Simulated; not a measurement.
The system is MoSe.

```xyz
2
Lattice="0.0000 2.8929 2.8929 2.8929 0.0000 2.8929 2.8929 2.8929 0.0000" Properties=species:S:1:pos:R:3 pbc="T T T"
Mo    0.0000    0.0000    0.0000
Se    2.8929    2.8929    2.8929
```

The cell was built by a generator and needn't be a form met in nature.

| Property | Result |
| --- | --- |
| Program | unnamed code |
| Task | relaxation of cell and atoms |
| Functional | PBE0 |
| Potentials or basis | built-in PAW |
| Cutoff | 420 eV (not typed: the program's choice for these potentials) |
| k mesh | 4 × 4 × 4 |
| Occupations | fermi-dirac, width 0.05 eV |
| Spin | no spin polarisation |

At the start: volume 24.21 Å³/atom.

**Question.** Where does the relaxation end?

**Answer.** It ends after 6 steps and the volume is 17.03 Å³/atom (-29.6 %); space group Fm-3m (No. 225, to 0.05 Å).

The path:
```csv
step,energy change (eV),largest force (eV/Å),volume (Å³)
1,0.0000,0.0000,48.42
2,-0.9686,0.0000,41.68
3,-1.5242,0.0000,35.59
4,-1.5480,0.0000,33.34
5,-1.5562,0.0000,34.07
6,-1.5544,0.0000,34.07
```

Final structure:
```
CELL_PARAMETERS angstrom
0.00000 2.57295 2.57295
2.57295 0.00000 2.57295
2.57295 2.57295 0.00000
ATOMIC_POSITIONS crystal
Mo 0.00000 0.00000 0.00000
Se 0.50000 0.50000 0.50000
```

Caveat: the k mesh is coarse (spacing up to 0.47 Å⁻¹), so the values aren't converged, least of all with exact exchange; the volume moved by over 15 %; the plane-wave basis is chosen anew once the cell has moved, so the energies of steps on either side of that aren't comparable; the PAW data sets come from PBE, with cores solved anew for the run's functional, which leaves a small shift of forces and pressure.

Run time: the PBE0 cell relaxation behind this (2 atoms in its input) took 45 s (wall time) on one NVIDIA H100 GPU, with 2 threads of AMD EPYC 7R13 (Zen 3). The host was shared, and the program was a development build.
